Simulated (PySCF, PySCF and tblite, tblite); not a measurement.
# C₅H₉NS: a path driven as rotation about a bond, and NMR exchange

Aim: the barrier and rate of rotation about a bond in C₅H₉NS (`C=CN(C)C(C)=S`), and what it does to NMR lines.

Programs: PySCF 2.14.0 with density-fitted response routines of our own, and tblite 0.8.0. All values are computed, except where a source is named. Atoms count from 0 throughout.

## Step 1: The molecule as given

16 atoms, charge 0, multiplicity 1; geometry from: force field or distance geometry start.

Bonds of the start (Å): C0–C1 1.33, C0–H7 1.08, C0–H8 1.09, C1–H9 1.09, C1–N2 1.40, C3–H10 1.10, C3–H11 1.08, C3–H12 1.09, C4–C5 1.52, C4–S6 1.70, C5–H13 1.09, C5–H14 1.09, C5–H15 1.09, N2–C3 1.49, N2–C4 1.40.

## Step 2: GFN2-xTB relaxation, start minimum

What the job is given:

```
{"job": {"xc": "GFN2-xTB", "basis": "xTB", "kind": "relax"}, "charge": 0, "multiplicity": 1}
C     -2.002500    -1.076800     0.612200
C     -0.730400    -0.849900     0.300900
N     -0.068600     0.381000     0.297600
C     -0.887100     1.577600     0.635400
C      1.289300     0.511600    -0.033000
C      2.051200    -0.759300    -0.392300
S      2.169000     1.959500    -0.094900
H     -2.399800    -2.081000     0.596500
H     -2.704600    -0.295800     0.887200
H     -0.139200    -1.729800     0.058500
H     -1.275600     1.448300     1.660200
H     -0.335100     2.504300     0.616700
H     -1.720100     1.659800    -0.056800
H      1.605000    -1.240300    -1.264100
H      2.038400    -1.438600     0.463400
H      3.102600    -0.561600    -0.622200
```

The run is started by

```console
OMP_NUM_THREADS=1 python ens_run.py task.json out
```

One launch serves the whole session.

The log of the run:

```text
step      E/eV     max force
  0    -583.14423    1.961
  1    -583.23709    1.087
  2    -583.28671    0.631
  3    -583.32190    0.611
  4    -583.35542    0.456
  5    -583.37155    0.392
  6    -583.38443    0.223
  7    -583.38969    0.189
  8    -583.39238    0.130
  9    -583.39409    0.096
 10    -583.39586    0.114
 11    -583.39760    0.111
 12    -583.39917    0.093
 13    -583.40041    0.089
 14    -583.40136    0.072
 15    -583.40203    0.080
 16    -583.40240    0.052
 17    -583.40256    0.034
 18    -583.40265    0.027
 19    -583.40275    0.026
 20    -583.40288    0.034
 21    -583.40301    0.039
 22    -583.40313    0.031
 23    -583.40323    0.022
 24    -583.40332    0.023
 25    -583.40337    0.016
 26    -583.40340    0.014
 27    -583.40341    0.011
 28    -583.40342    0.009
 29    -583.40344    0.008
 30    -583.40344    0.006
 31    -583.40345    0.006
 32    -583.40345    0.005
 33    -583.40346    0.008
 34    -583.40347    0.007
 35    -583.40347    0.004
 36    -583.40347    0.004
 37    -583.40348    0.005
 38    -583.40348    0.003
 39    -583.40348    0.002
```

Relaxing gained 0.259 eV and moved the atoms by 0.07 Å on average (rms).

## Step 3: Relaxed scan, rotation

What the job is given:

```
{"job": {"xc": "GFN2-xTB", "basis": "xTB", "coordinate": [["t", [0, 1, 2, 3], 0.25], ["t", [0, 1, 2, 4], 0.25], ["t", [9, 1, 2, 3], 0.25], ["t", [9, 1, 2, 4], 0.25]], "kind": "drive"}, "charge": 0, "multiplicity": 1}
C     -2.006235    -1.046129     0.616828
C     -0.725818    -0.860561     0.310343
N     -0.069419     0.360089     0.289323
C     -0.850465     1.529516     0.629971
C      1.240493     0.484057    -0.030847
C      2.028298    -0.742308    -0.377972
S      2.011352     1.940521    -0.054776
H     -2.416325    -2.039166     0.601703
H     -2.682572    -0.256994     0.886472
H     -0.118791    -1.711880     0.050762
H     -1.240508     1.434990     1.644104
H     -0.211845     2.408306     0.571461
H     -1.680098     1.640398    -0.069234
H      1.616399    -1.241435    -1.255421
H      2.049053    -1.447628     0.453167
H      3.048881    -0.442832    -0.600428
```

The log of the run:

```text
point  coordinate     E/eV
  0    104.800     -583.39569
  1    119.400     -583.36140
  2    134.400     -583.31585
  3    149.300     -583.24696
  4    164.500     -583.18651
  5    179.900     -583.16329
  6    195.200     -583.18281
  7    210.300     -583.22905
  8    225.100     -583.26239
  9    239.800     -583.26946
 10    254.500     -583.23882
 11    269.800     -583.21167
```

The highest point is number 5, 5.4 kcal/mol above the first.

## Step 4: Nudged elastic band, leg 1

Changed since step 3:

```diff
@@ -1,2 +1,2 @@
-{"job": {"xc": "GFN2-xTB", "basis": "xTB", "coordinate": [["t", [0, 1, 2, 3], 0.25], ["t", [0, 1, 2, 4], 0.25], ["t", [9, 1, 2, 3], 0.25], ["t", [9, 1, 2, 4], 0.25]], "kind": "drive"}, "charge": 0, "multiplicity": 1}
+{"job": {"xc": "GFN2-xTB", "basis": "xTB", "kind": "neb"}, "charge": 0, "multiplicity": 1}
 C     -2.006235    -1.046129     0.616828
```

The log of the run:

```text
image   E - E0 / eV
  0       0.0000
  1       0.0260
  2       0.1080
  3       0.2290
  4       0.2180
  5       0.1568
  6       0.1289
```

The highest point is number 3, 5.3 kcal/mol above the first.

## Step 5: Saddle search, leg 1

What the job is given:

```
{"job": {"xc": "GFN2-xTB", "basis": "xTB", "kind": "saddle"}, "charge": 0, "multiplicity": 1}
C     -1.702012    -1.260054    -0.100370
C     -0.670642    -0.802126     0.584151
N     -0.049803     0.436890     0.290547
C     -0.725920     1.637196     0.729371
C      1.096017     0.513375    -0.404729
C      1.752319    -0.776241    -0.785377
S      1.746012     1.961536    -0.835687
H     -2.185193    -2.184906     0.158708
H     -2.094016    -0.724595    -0.948568
H     -0.250863    -1.346824     1.423554
H     -1.425511     1.384487     1.523441
H      0.017253     2.345236     1.100302
H     -1.263071     2.115125    -0.093302
H      1.075520    -1.391733    -1.377892
H      2.034757    -1.343563     0.102324
H      2.645154    -0.563803    -1.366472
```

The log of the run:

```text
step      E/eV     max force
  0    -583.17448   0.0599
  1    -583.17134   0.1019
  2    -583.16552   0.1742
  3    -583.17044   0.0333
  4    -583.16886   0.0781
  5    -583.16998   0.0188
  6    -583.16928   0.0143
  7    -583.16857   0.0430
  8    -583.16898   0.0122
  9    -583.16869   0.0156
 10    -583.16855   0.0185
 11    -583.16858   0.0127
 12    -583.16890   0.0292
 13    -583.16938   0.0456
 14    -583.16994   0.0438
 15    -583.17061   0.0569
 16    -583.17138   0.0413
 17    -583.17175   0.1151
 18    -583.17181   0.0171
 19    -583.17224   0.0375
 20    -583.17202   0.0055
 21    -583.17228   0.0071
 22    -583.17251   0.0140
 23    -583.17273   0.0152
 24    -583.17292   0.0152
 25    -583.17308   0.0154
 26    -583.17326   0.0151
 27    -583.17333   0.0414
 28    -583.17334   0.0057
 29    -583.17340   0.0145
 30    -583.17343   0.0093
 31    -583.17343   0.0014
lowest wavenumbers (cm-1): -113.2 66.6 97.1 129.5 167.9 232.1
```

Point group C1; 1 imaginary mode, 113i cm⁻¹, carried by C0, H8, H9, C1. Steps downhill from it reached both ends.

## Step 6: Saddle search, other pyramid

What the job is given:

```
{"job": {"xc": "GFN2-xTB", "basis": "xTB", "kind": "saddle"}, "charge": 0, "multiplicity": 1}
C     -1.626149    -1.286059    -0.208644
C     -0.708601    -0.752921     0.574681
N     -0.060820     0.473439     0.275651
C      1.164869     0.349000    -0.476251
C     -0.587220     1.659751     0.618386
C     -1.885353     1.625381     1.363298
S      0.134614     3.094151     0.259901
H     -2.122626    -2.203807     0.050756
H     -1.909332    -0.823416    -1.139444
H     -0.421238    -1.209885     1.516992
H      0.983494    -0.206126    -1.399134
H      1.525258     1.348626    -0.715816
H      1.917825    -0.178994     0.112119
H     -1.756340     1.143655     2.332434
H     -2.636417     1.065537     0.805703
H     -2.237426     2.641240     1.518065
```

The log of the run:

```text
step      E/eV     max force
  0    -583.16036   0.2441
  1    -583.17063   0.1258
  2    -583.17108   0.1734
  3    -583.16485   0.2557
  4    -583.16868   0.1449
  5    -583.17161   0.1483
  6    -583.17261   0.1004
  7    -583.17286   0.0843
  8    -583.17306   0.0376
  9    -583.17310   0.0622
 10    -583.17341   0.0052
 11    -583.17343   0.0121
 12    -583.17343   0.0024
lowest wavenumbers (cm-1): -113.2 63.0 95.2 129.5 167.7 232.0
```

Point group C1; 1 imaginary mode, 113i cm⁻¹, carried by C0, H8, H9, C1. It was not shown to link both ends.

## Step 7: Shieldings, start: PBE0/pcSseg-1

What the job is given:

```
{"job": {"kind": "nmr", "xc": "PBE0", "basis": "pcSseg-1", "pop": false}, "charge": 0, "multiplicity": 1}
C     -2.006235    -1.046129     0.616828
C     -0.725818    -0.860561     0.310343
N     -0.069419     0.360089     0.289323
C     -0.850465     1.529516     0.629971
C      1.240493     0.484057    -0.030847
C      2.028298    -0.742308    -0.377972
S      2.011352     1.940521    -0.054776
H     -2.416325    -2.039166     0.601703
H     -2.682572    -0.256994     0.886472
H     -0.118791    -1.711880     0.050762
H     -1.240508     1.434990     1.644104
H     -0.211845     2.408306     0.571461
H     -1.680098     1.640398    -0.069234
H      1.616399    -1.241435    -1.255421
H      2.049053    -1.447628     0.453167
H      3.048881    -0.442832    -0.600428
```

The log of the run:

```text
coarse grid: 13696 points
cycle   1  E = -648.2588817174  dE =  9.869e-01  |g| = 5.119e-01  |ddm| = 3.613e+00
cycle   2  E = -648.0876601325  dE =  1.712e-01  |g| = 9.793e-01  |ddm| = 1.586e+00
cycle   3  E = -648.3281454524  dE = -2.405e-01  |g| = 1.548e-01  |ddm| = 1.125e+00
cycle   4  E = -648.3341823446  dE = -6.037e-03  |g| = 3.820e-02  |ddm| = 1.950e-01
cycle   5  E = -648.3345533955  dE = -3.711e-04  |g| = 1.176e-02  |ddm| = 5.991e-02
cycle   6  E = -648.3345942486  dE = -4.085e-05  |g| = 3.626e-03  |ddm| = 1.855e-02
cycle   7  E = -648.3345973588  dE = -3.110e-06  |g| = 9.104e-04  |ddm| = 3.567e-03
final grid: 127128 points
cycle   8  E = -648.3778987272  dE = -3.958e-05  |g| = 1.055e-02  |ddm| = 3.621e-02
cycle   9  E = -648.3778408442  dE =  5.788e-05  |g| = 1.762e-02  |ddm| = 2.944e-02
cycle  10  E = -648.3779259152  dE = -8.507e-05  |g| = 3.170e-03  |ddm| = 2.257e-02
cycle  11  E = -648.3779283480  dE = -2.433e-06  |g| = 3.781e-04  |ddm| = 2.933e-03
cycle  12  E = -648.3779283833  dE = -3.525e-08  |g| = 1.868e-04  |ddm| = 7.084e-04
cycle  13  E = -648.3779283927  dE = -9.403e-09  |g| = 4.929e-05  |ddm| = 2.073e-04
cycle  14  E = -648.3779283933  dE = -5.994e-10  |g| = 1.443e-05  |ddm| = 5.840e-05
converged SCF energy = -648.3779283933

GIAO shielding tensors (ppm)
atom      isotropic    diamagn.    paramagn.     s11        s22        s33       span
  0 C       87.745     255.324    -167.579      5.458     87.826    169.951    164.493
  1 C       47.767     255.097    -207.330    -58.761     65.483    136.579    195.340
  2 N       74.771     332.821    -258.050    -49.136     95.814    177.636    226.772
  3 C      151.596     246.671     -95.074    129.595    148.022    177.171     47.576
  4 C      -20.552     253.981    -274.534   -173.965     -2.672    114.980    288.945
  5 C      153.571     249.630     -96.059    131.821    147.254    181.637     49.816
  6 S       52.586    1057.577   -1004.991   -501.506     96.388    562.876   1064.382
  7 H       27.130      29.607      -2.477     25.014     26.340     30.036      5.021
  8 H       27.229      32.096      -4.868     24.554     25.289     31.842      7.288
  9 H       24.520      33.851      -9.331     20.228     22.858     30.473     10.245
 10 H       29.137      30.374      -1.236     25.139     27.005     35.268     10.129
 11 H       25.089      29.951      -4.862     17.513     26.835     30.918     13.405
 12 H       29.139      30.892      -1.753     25.145     27.006     35.267     10.122
 13 H       29.154      30.484      -1.330     24.801     28.490     34.170      9.368
 14 H       29.156      29.980      -0.824     24.791     28.504     34.172      9.381
 15 H       28.276      29.120      -0.844     22.665     30.018     32.145      9.479
```

Run time: 19 s. Hardware: 1 thread of AMD EPYC 7R13, shared host; peak memory 0.78 GiB.

This run: HOMO -6.06 eV, LUMO -1.35 eV; dipole 3.60 D.

[end of part 1 of 2]
